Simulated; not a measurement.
# NbTe4: one candidate of a structure search, part 3 of 3

The task: take a trial cell of NbTe4 to zero force and stress.

DFT PBE, scalar-relativistic, plane waves, PAW.

## (4) Spin check on a coarse mesh

Contents of input.yaml:

```yaml
crystal:
  lattice:
    - [6.2158634343, 0.0, 0.0]
    - [-3.1079317171, 5.3830956406, 0.0]
    - [0.0, 0.0, 5.3186664288]
  atoms:
    - { symbol: Nb, position: [0.0, 0.0, 0.5], spin: 1.0 }
    - { symbol: Te, position: [0.5, 0.0, 0.5] }
    - { symbol: Te, position: [0.0, 0.5, 0.5] }
    - { symbol: Te, position: [0.5, 0.5, 0.5] }
    - { symbol: Te, position: [0.0, 0.0, 0.0] }
basis:
  ecutwfc: 420
kpoints:
  mp_grid: { grid: [3, 3, 4] }
hamiltonian:
  xc: pbe
scf:
  occupations: { method: gaussian, width: 0.1 }
  lower_state_search: "off"
output:
  forces: true
  stress: true
  eigenvalues: true
  populations: true
magnetization:
  spin_polarized: true
```

Started as:

```console
dft run input.yaml --threads 1 --pin off --max-ram 2560MiB --backend cpu --events-out ev --progress --plain --runs-dir out
```

The program printed (excerpt; [...] marks lines left out):

```text
[...]
SCF converged after 26 iterations
Magnetization: 1.2276 μB (39.1138 up, 37.8862 down)
Absolute magnetization: 1.4441 μB (∫|ρ↑−ρ↓|, with the PAW one-centre terms)
Spin contamination: 0.0624 ħ² per cell (⟨S²⟩ above its minimum at these occupations)
[...]
        0.000000       0.735200      -0.000000
        0.000000      -0.000000       0.538259
  P = ⅓ Tr σ = 0.6696 GPa (6.696 kbar)
--- Band table (eV; the first three rows and the last of 18) ---
[...]
--- Löwdin populations: 5 sites ---
  site symbol       q [e]    m [muB]
     0     Nb     12.9043     1.0266
     1     Te     15.9449     0.0880
     2     Te     15.9449     0.0880
     3     Te     15.9449     0.0880
     4     Te     15.9774    -0.1089
  spilling = 0.003684 (of n_electrons = 77.000000)
```

Wall time 47 s (1 thread of Intel Xeon at 2.50GHz (Skylake/Cascade Lake), shared host); peak memory 0.53 GiB.

Site by site:

| atom | moment in the atom's sphere (μB) | Löwdin electrons |
| --- | --- | --- |
| Nb1 | 0.70 | 12.90 |
| Te2 | 0.07 | 15.94 |
| Te3 | 0.07 | 15.94 |
| Te4 | 0.07 | 15.94 |
| Te5 | -0.05 | 15.98 |

The Löwdin counts miss 0.28 of the 77 electrons, which the atomic orbitals do not span, so they are no charges.

The same cell is solved with trial moments on Nb. The largest site moment that stays is 0.70 μB and the cell's total 1.23 μB. The workflow keeps spin only above 0.25 μB on a site, so spin is kept from here on.

## (5) Relaxation on the finer mesh

The end of the coarse run is made exact in the group found at a tolerance of 0.06 Å and reduced to its primitive cell.

Changes to input.yaml since step 4:

```diff
@@ -6,3 +6,3 @@
   atoms:
-    - { symbol: Nb, position: [0.0, 0.0, 0.5], spin: 1.0 }
+    - { symbol: Nb, position: [0.0, 0.0, 0.5], spin: 0.77 }
     - { symbol: Te, position: [0.5, 0.0, 0.5] }
@@ -14,3 +14,3 @@
 kpoints:
-  mp_grid: { grid: [3, 3, 4] }
+  mp_grid: { grid: [6, 6, 8] }
 hamiltonian:
@@ -19,3 +19,2 @@
   occupations: { method: gaussian, width: 0.1 }
-  lower_state_search: "off"
 output:
@@ -27 +26,6 @@
   spin_polarized: true
+relax:
+  adjacent_minimum: "off"
+  f_tol: 0.01
+  max_steps: 80
+  cell: { stress_tol: 0.05 }
```

Started as:

```console
dft run input.yaml --threads 1 --pin off --max-ram 2560MiB --backend cpu --events-out ev --progress --plain --runs-dir out
```

The program printed:

```text
Warning: RAYON_NUM_THREADS=1 ignored (pool sized by the plan → 1); use --threads N
[... 9 set-up lines as earlier in the session ...]
Crystal: 5 atoms, lattice volume = 177.966 Å³
Basis set: ecut = 420 eV, 3491 PW (Γ), exchange–correlation on 90×90×72 points (8 copies of the dense FFT grid, shifted against one another)
Bands: 47, of which v1, the nominal top of the filled ones, is band 39 counted from 1 (38 counted from 0)
[... 1 set-up line as earlier in the session ...]
Space group: P6/mmm (ITA 191), of the structure as read, at distance tolerance 5.6e-5 Å
Magnetic group: BNS 191.233 (UNI 1463), of the structure as read, at distance tolerance 5.6e-5 Å
k-points: 35 of 288
[... 5 set-up lines as earlier in the session ...]
Initial density: superposition of atomic densities (chi_scale 0.1, normalization cell, long waves kept (reshape's long-wave potential 0.00 eV rms))
Starting moments: Σ|m| = 0.77 μB on 1 of 5 sites
[... 2 set-up lines as earlier in the session ...]
iter 1 solved again at ethr=1.93e-3 eV; its pass at ethr=3.10e-3 eV (dr2=1.48e0 eV) is discarded
SCF iter   1: F=—  HF=-32471.184978 eV  |F-HF|=—  |Δ(HF+E_count)|=         —  Δρ=1.07e-2 (↑1.05e-2 ↓1.07e-2)  dr2=1.50e0  dr2_m=4.46e-3  M=0.528 μB ∫|m|=0.745 μB  β_m=0.30  ethr=1.93e-3  ⟨swp⟩=1.0  Hψ=16617  notcnv=0
Mixer restart at iter 1: flushing history
preconditioner: auto → Kerker (q_TF=auto, 2.373 Å⁻¹)  [metal: Δε(μ)=0.014 eV  Ē_g=7.217 eV  σ=0.100 eV  W_gap=0.08  n_scr=46 (ndim 8)  ℏωp=15.0 eV  f_vac=0.142  D(μ)=7.20/eV (n_scr^D=70)]
spin=Collinear: Kerker preconditioning applied to the charge; magnetization (m = ρ↑ − ρ↓) channel mixes plain (no charge-response kernel on spin).
SCF iter   2: F=—  HF=-32471.002487 eV  |F-HF|=—  |Δ(HF+E_count)|=   1.82e-1  Δρ=8.38e-3 (↑8.31e-3 ↓8.38e-3)  dr2=9.14e-1  dr2_m=2.82e-3  M=0.491 μB ∫|m|=0.740 μB  β_m=0.63  ethr=1.93e-3  ⟨swp⟩=1.1  Hψ=3299  notcnv=0
SCF iter   3: F=—  HF=-32470.769183 eV  |F-HF|=—  |Δ(HF+E_count)|=   2.33e-1  Δρ=1.53e-3 (↑1.53e-3 ↓1.43e-3)  dr2=2.30e-2  dr2_m=1.94e-4  M=0.366 μB ∫|m|=0.734 μB  β_m=0.74  ethr=1.19e-3  ⟨swp⟩=3.1  Hψ=5445  notcnv=0  defer=21
SCF iter   4: F=—  HF=-32470.765848 eV  |F-HF|=—  |Δ(HF+E_count)|=         —  Δρ=7.00e-4 (↑5.27e-4 ↓7.00e-4)  dr2=3.73e-3  dr2_m=1.26e-4  M=0.351 μB ∫|m|=0.708 μB  β_m=0.74  ethr=2.99e-5  ⟨swp⟩=2.0  Hψ=4535  notcnv=0  defer=21
Mixer restart at iter 4: flushing history
SCF iter   5: F=—  HF=-32470.767840 eV  |F-HF|=—  |Δ(HF+E_count)|=   1.99e-3  Δρ=3.88e-4 (↑3.24e-4 ↓3.88e-4)  dr2=2.22e-3  dr2_m=2.94e-5  M=0.353 μB ∫|m|=0.705 μB  β_m=0.87  ethr=4.85e-6  ⟨swp⟩=2.0  Hψ=4323  notcnv=0  defer=21
SCF iter   6: F=—  HF=-32470.768545 eV  |F-HF|=—  |Δ(HF+E_count)|=   7.05e-4  Δρ=2.69e-4 (↑2.69e-4 ↓1.40e-4)  dr2=4.45e-4  dr2_m=2.44e-5  M=0.345 μB ∫|m|=0.689 μB  β_m=0.90  ethr=2.89e-6  ⟨swp⟩=2.0  Hψ=4486  notcnv=0  defer=66
SCF iter   7: F=—  HF=-32470.768981 eV  |F-HF|=—  |Δ(HF+E_count)|=   4.37e-4  Δρ=1.88e-4 (↑1.88e-4 ↓8.15e-5)  dr2=2.43e-4  dr2_m=1.16e-5  M=0.342 μB ∫|m|=0.681 μB  β_m=0.95  ethr=5.78e-7  ⟨swp⟩=2.0  Hψ=4489  notcnv=0  defer=83
SCF iter   8: F=—  HF=-32470.769138 eV  |F-HF|=—  |Δ(HF+E_count)|=   1.57e-4  Δρ=6.60e-5 (↑6.60e-5 ↓3.75e-5)  dr2=5.80e-5  dr2_m=9.20e-7  M=0.344 μB ∫|m|=0.677 μB  β_m=0.91  ethr=3.16e-7  ⟨swp⟩=2.0  Hψ=4460  notcnv=0  defer=97
SCF iter   9: F=—  HF=-32470.769216 eV  |F-HF|=—  |Δ(HF+E_count)|=   7.81e-5  Δρ=2.79e-5 (↑2.79e-5 ↓2.14e-5)  dr2=1.60e-5  dr2_m=1.37e-7  M=0.344 μB ∫|m|=0.675 μB  β_m=0.96  ethr=7.53e-8  ⟨swp⟩=2.8  Hψ=5730  notcnv=0  defer=101
SCF iter  10: F=—  HF=-32470.769232 eV  |F-HF|=—  |Δ(HF+E_count)|=   1.57e-5  Δρ=7.51e-6 (↑7.51e-6 ↓7.36e-6)  dr2=1.05e-6  dr2_m=1.72e-8  M=0.344 μB ∫|m|=0.673 μB  β_m=0.98  ethr=2.08e-8  ⟨swp⟩=2.0  Hψ=4300  notcnv=0  defer=108
SCF iter  11: F=—  HF=-32470.769233 eV  |F-HF|=—  |Δ(HF+E_count)|=   4.18e-7  Δρ=2.74e-6 (↑2.74e-6 ↓2.44e-6)  dr2=6.76e-8  dr2_m=2.79e-9  M=0.344 μB ∫|m|=0.672 μB  β_m=0.99  ethr=1.37e-9  ⟨swp⟩=2.0  Hψ=4322  notcnv=0  defer=108
SCF iter  12: F=—  HF=-32470.769233 eV  |F-HF|=—  |Δ(HF+E_count)|=   1.13e-7  Δρ=9.40e-7 (↑8.80e-7 ↓9.40e-7)  dr2=1.37e-8  dr2_m=1.44e-10  M=0.344 μB ∫|m|=0.672 μB  β_m=0.99  ethr=8.78e-11  ⟨swp⟩=2.0  Hψ=4409  notcnv=0  defer=108
SCF iter  13: F=—  HF=-32470.769233 eV  |F-HF|=—  |Δ(HF+E_count)|=   2.28e-8  Δρ=8.09e-7 (↑8.09e-7 ↓3.19e-7)  dr2=5.66e-9  dr2_m=1.39e-10  M=0.344 μB ∫|m|=0.672 μB  β_m=0.99  ethr=1.77e-11  ⟨swp⟩=8.9  Hψ=11418  notcnv=0
SCF iter  14: F=-32470.769233 eV  HF=-32470.769233 eV  |F-HF|=1.02e-10  |Δ(HF+E_count)|=  7.71e-10  Δρ=8.86e-8 (↑8.71e-8 ↓8.86e-8)  dr2=5.20e-11  dr2_m=4.45e-12  M=0.344 μB ∫|m|=0.672 μB  ethr=7.35e-12  ⟨swp⟩=2.9  Hψ=6647  notcnv=0
SCF 1 converged in 14 iterations: F = -32470.769233 eV  dr2 = 5.20e-11
relax step   1: F+E_penalty+E_count = -32470.76923277 eV  Δ(F+E_penalty+E_count) = +0.000e0 eV  max|allowed force component| = 1.168e-29 eV/Å  Δτ_max = 0.0000 Å  P = +0.031 GPa  Ω = 177.966 Å³  (14 SCF iters, dr2 threshold 1.00e-7 eV, accepted)
[... 19 lines left out ...]
relax step   2: F+E_penalty+E_count = -32470.77031922 eV  Δ(F+E_penalty+E_count) = -1.086e-3 eV  max|allowed force component| = 1.767e-29 eV/Å  Δτ_max = 0.0000 Å  P = -0.051 GPa  Ω = 178.356 Å³  energy of the carried Pulay correction = -4.516e-5 eV  (10 SCF iters, dr2 threshold 4.95e-7 eV, accepted)
[... 17 lines left out ...]
relax step   3: F+E_penalty+E_count = -32470.77055649 eV  Δ(F+E_penalty+E_count) = -2.373e-4 eV  max|allowed force component| = 1.526e-29 eV/Å  Δτ_max = 0.0000 Å  P = +0.007 GPa  Ω = 178.113 Å³  energy of the carried Pulay correction = -1.555e-5 eV  (10 SCF iters, dr2 threshold 9.74e-8 eV, accepted)
[... 12 lines left out ...]
relax step   4: F+E_penalty+E_count = -32470.77056902 eV  Δ(F+E_penalty+E_count) = -1.253e-5 eV  max|allowed force component| = 1.430e-29 eV/Å  Δτ_max = 0.0000 Å  P = +0.007 GPa  Ω = 178.113 Å³  stress off target by 9.89e-3 GPa  SCF on the basis re-selected at this cell (its energy is not comparable with the rows above)  (8 SCF iters)
basis re-selected at this cell: Δ(F+E_penalty+E_count) = -1.253e-5 eV, ΔP = -0.000 GPa vs the last step (what re-selecting the basis moved, of the pressure what is left beyond the Pulay correction that the steps carried, after the strain that the cell walked since its last selection, with what the two solves' SCF thresholds leave and, on support functions, any second-order correction that the steps lacked; it is no measure of the basis error at this ecutwfc). This SCF's stress stands 9.89e-3 GPa from its target on what of the cell is left free (relax.cell.stress_tol is 5.00e-2 GPa) and its largest allowed force component is 1.43e-29 eV/Å (relax.f_tol is 1.00e-2 eV/Å): within both
SCF converged after 8 iterations
Magnetization: 0.3531 μB (38.6765 up, 38.3235 down)
Absolute magnetization: 0.6920 μB (∫|ρ↑−ρ↓|, with the PAW one-centre terms)
Spin contamination: 0.0332 ħ² per cell (⟨S²⟩ above its minimum at these occupations)
Per-site moments (μB) at R_I (Å): [(0.3639821523845383, 1.10156888826449), (-0.024435235535316686, 1.2798753115363748), (-0.024435235535316947, 1.279875311536375), (-0.02443523553531653, 1.2798753115363748), (-0.034238418412504516, 1.10156888826449)]
Free energy (F): -32470.770569 eV
Harris-Foulkes:  -32470.770569 eV  (|F-HF|=2.55e-11)
Internal energy: -32470.739361 eV  (E = F + TS)
E sigma→0 (E₀):  -32470.754965 eV
Entropy (-TS):   -0.031208 eV (-6.242 meV/atom)
Fermi energy:    7.596840 eV
--- Per-component energies (eV) ---
  E_band       = -1330.198560
  E_kinetic    = 1111.818175
  E_local      = -7522.886811  (includes V_loc(G=0)·N_el)
  E_nonlocal   = -1120.173430
  E_hartree    = 4226.653529
  E_xc         = -669.559958
  E_vxc        = -625.206514  (∫ρ·V_xc dr)
  E_paw        = -21722.748494  (= ΣΔE_a)
  E_vpaw       = -1627.056401  (= ΣTr[D̂ρ^β])
  E_aug_tail   = -0.000679  (compensation charges beyond the density's cutoff)
  E_ewald      = -6773.841692
  E_smearing   = -0.031208  (= −TS)
  E_closure    = -0.000000  (closes the sum)
  Σ components = -32470.770569   (vs F -32470.770569, Δ=0.00e0)
--- Forces (eV/Å), atoms counted from 1 ---
  atom   1  Nb     0.00000000     0.00000000     0.00000000
  atom   2  Te     0.00000000     0.00000000     0.00000000
  atom   3  Te     0.00000000     0.00000000     0.00000000
  atom   4  Te    -0.00000000    -0.00000000     0.00000000
  atom   5  Te     0.00000000    -0.00000000     0.00000000
  max |Σ_I F_I| component: 2.95e-29 eV/Å
--- Stress (GPa, compression-positive) ---
        0.009887      -0.000000      -0.000000
        0.000000       0.009887      -0.000000
       -0.000000      -0.000000       0.001135
  P = ⅓ Tr σ = 0.0070 GPa (0.070 kbar)
--- Band table (eV; the first three rows and the last of 70) ---
  k-point 0 ↑: bands = ["-48.3740", "-29.5239", "-29.5102", "-29.5102", "-29.4554", "-29.4554", "-29.4193", "-29.3343", "-29.3085", "-29.3085", "-29.2368", "-29.2368", "-29.2275", "-29.2266", "-29.1984", "-29.1984", "-28.8026", "-28.7976", "-28.7976", "-28.7663", "-28.7663", "-24.4860", "-24.4347", "-24.4347", "-5.4131", "-3.1462", "-2.3037", "-2.3037", "1.6033", "3.0096", "3.0096", "4.1058", "6.6197", "6.7785", "6.7785", "6.8780", "6.8780", "7.3788", "7.3788", "7.4916", "7.5503", "7.5503", "9.2449", "9.7666", "10.9473", "10.9473", "11.4618"]
[... 3 lines left out ...]
--- Relaxed structure (3 steps of the walk, 3 accepted, 1 SCFs on fresh bases) ---
  F+E_penalty+E_count = -32470.77056902 eV   max|allowed force component| = 1.430e-29 eV/Å   (the final SCF, on the basis selected at the relaxed cell)
  cell:  # Å, volume = 178.1131 Å³
    - [6.20545605593394, -2.8819344270824083e-11, -1.342892177056616e-30]
    - [-3.1027280279420117, 5.37408258652119, 2.503626861075228e-19]
    - [-2.4281184625387973e-34, 2.4736614441377554e-19, 5.340940064312679]
  atoms:
    - { symbol: Nb, position: [3.009265538105056e-36, 0.0, 0.49999999999999994] }
    - { symbol: Te, position: [0.49999999999999994, -1.0931537739257186e-28, 0.49999999999999994] }
    - { symbol: Te, position: [2.774406824946781e-17, 0.49999999999999994, 0.49999999999999994] }
    - { symbol: Te, position: [0.5, 0.49999999999999994, 0.49999999999999994] }
    - { symbol: Te, position: [-6.105514422562768e-37, 5.2175328529688084e-37, -4.527839539413356e-72] }
--- Löwdin populations: 5 sites ---
  site symbol       q [e]    m [muB]
     0     Nb     12.8825     0.5287
     1     Te     15.9567    -0.0372
     2     Te     15.9567    -0.0372
     3     Te     15.9567    -0.0372
     4     Te     15.9667    -0.0773
  spilling = 0.003644 (of n_electrons = 77.000000)
```

It took 6.4 min on 1 thread of Intel Xeon at 2.50GHz (Skylake/Cascade Lake), shared host; peak memory 0.77 GiB.

Relaxation path:

```csv
step,energy from step 1 (eV/cell),largest force component (eV/Å),pressure (GPa),volume (Å³)
1,0.0000,0.0000,0.03,177.97
2,-0.0011,0.0000,-0.05,178.36
3,-0.0013,0.0000,0.01,178.11
4,-0.0013,0.0000,0.01,178.11
```

Step 1 is the start. Step 4 repeats the geometry before it on a plane-wave basis chosen anew for that cell, so its energy need not be comparable with the rows above.

|  | before | after | change |
| --- | --- | --- | --- |
| a (Å) | 6.216 | 6.205 | -0.2 % |
| b (Å) | 6.216 | 6.205 | -0.2 % |
| c (Å) | 5.319 | 5.341 | +0.4 % |
| volume (Å³/atom) | 35.59 | 35.62 | +0.1 % |
| shortest distance (Å) | 2.659 | 2.670 | +0.4 % |
| space group (0.01 Å) | P6/mmm | P6/mmm | same |

The run keeps the 24 symmetry operations of the start, so it could not have lowered the symmetry.

Per atom:

| atom | moment in the atom's sphere (μB) | Löwdin electrons |
| --- | --- | --- |
| Nb1 | 0.36 | 12.88 |
| Te2 | -0.02 | 15.96 |
| Te3 | -0.02 | 15.96 |
| Te4 | -0.02 | 15.96 |
| Te5 | -0.03 | 15.97 |

The Löwdin counts miss 0.28 of the 77 electrons, which the atomic orbitals do not span, so they are no charges.

## (6) A further run, with the input changed

Contents of input.yaml:

```yaml
crystal:
  lattice:
    - [6.2054560559, 0.0, 0.0]
    - [-3.1027280279, 5.3740825865, 0.0]
    - [0.0, 0.0, 5.3409400643]
  atoms:
    - { symbol: Nb, position: [0.0, 0.0, 0.5], spin: 0.77 }
    - { symbol: Te, position: [0.5, 0.0, 0.5] }
    - { symbol: Te, position: [0.0, 0.5, 0.5] }
    - { symbol: Te, position: [0.5, 0.5, 0.5] }
    - { symbol: Te, position: [0.0, 0.0, 0.0] }
basis:
  ecutwfc: 420
kpoints:
  mp_grid: { grid: [6, 6, 8] }
hamiltonian:
  Xc: pbe
scf:
  occupations: { method: gaussian, width: 0.1 }
  max_iter: 50
output:
  forces: true
  eigenvalues: true
  stress: true
magnetization:
  spin_polarized: true
```

Started as:

```console
dft run input.yaml --threads 1 --pin off --max-ram 2560MiB --backend cpu --events-out ev --progress --plain --runs-dir out
```

The program printed:

```text
Error: YAML parse error: error: line 17 column 3: unknown field `Xc`, expected one of xc, dispersion, noncollinear_xc, pseudopotentials, hubbard, deformation_potential_offset, integrals
  --> <input>:17:3
   |
15 |   mp_grid: { grid: [6, 6, 8] }
16 | hamiltonian:
17 |   Xc: pbe
   |   ^ unknown field `Xc`, expected one of xc, dispersion, noncollinear_xc, pseudopotentials, hubbard, deformation_potential_offset, integrals
18 | scf:
19 |   occupations: { method: gaussian, width: 0.1 }
   |
```

Wall time 0.07 s (1 thread of Intel Xeon at 2.50GHz (Skylake/Cascade Lake), shared host); peak memory 0.026 GiB.

## (7) Diagnosis

The program refused the input before any cycle. It says: «line 17 column 3: unknown field `Xc`, expected one of xc, dispersion, noncollinear_xc, pseudopotentials, hubbard, deformation_potential_offset, ...»

In the input, hamiltonian.Xc is pbe. The parser met a name that isn't among its keywords: a slip in spelling.

Fix: correct the name of the key.

## (8) What came out

What follows sums up all 3 parts. Changes of volume or cell count from the first structure of part 1.

| quantity | value |
| --- | --- |
| symmetry at the end (tolerance 0.05 Å) | space group P6/mmm (No. 191) |
| conventional cell | a = 6.205 Å, b = 6.205 Å, c = 5.341 Å, α = 90.00°, β = 90.00°, γ = 120.00° |
| volume | 35.62 Å³/atom |
| energy over the elements | +0.27 eV/atom |
| gap on the mesh | none (metal) |
| total moment | 0.35 μB/cell |

What this shows: The space group P6/mmm (No. 191) is kept, and the volume per atom grows by 6.4 % from the first guess. With a positive formation energy it can't be a ground state. No finished test with a distortion of lower symmetry is shown, so the end may be a saddle point. Spin-orbit coupling is left out for Te. Other magnetic orders were not searched.
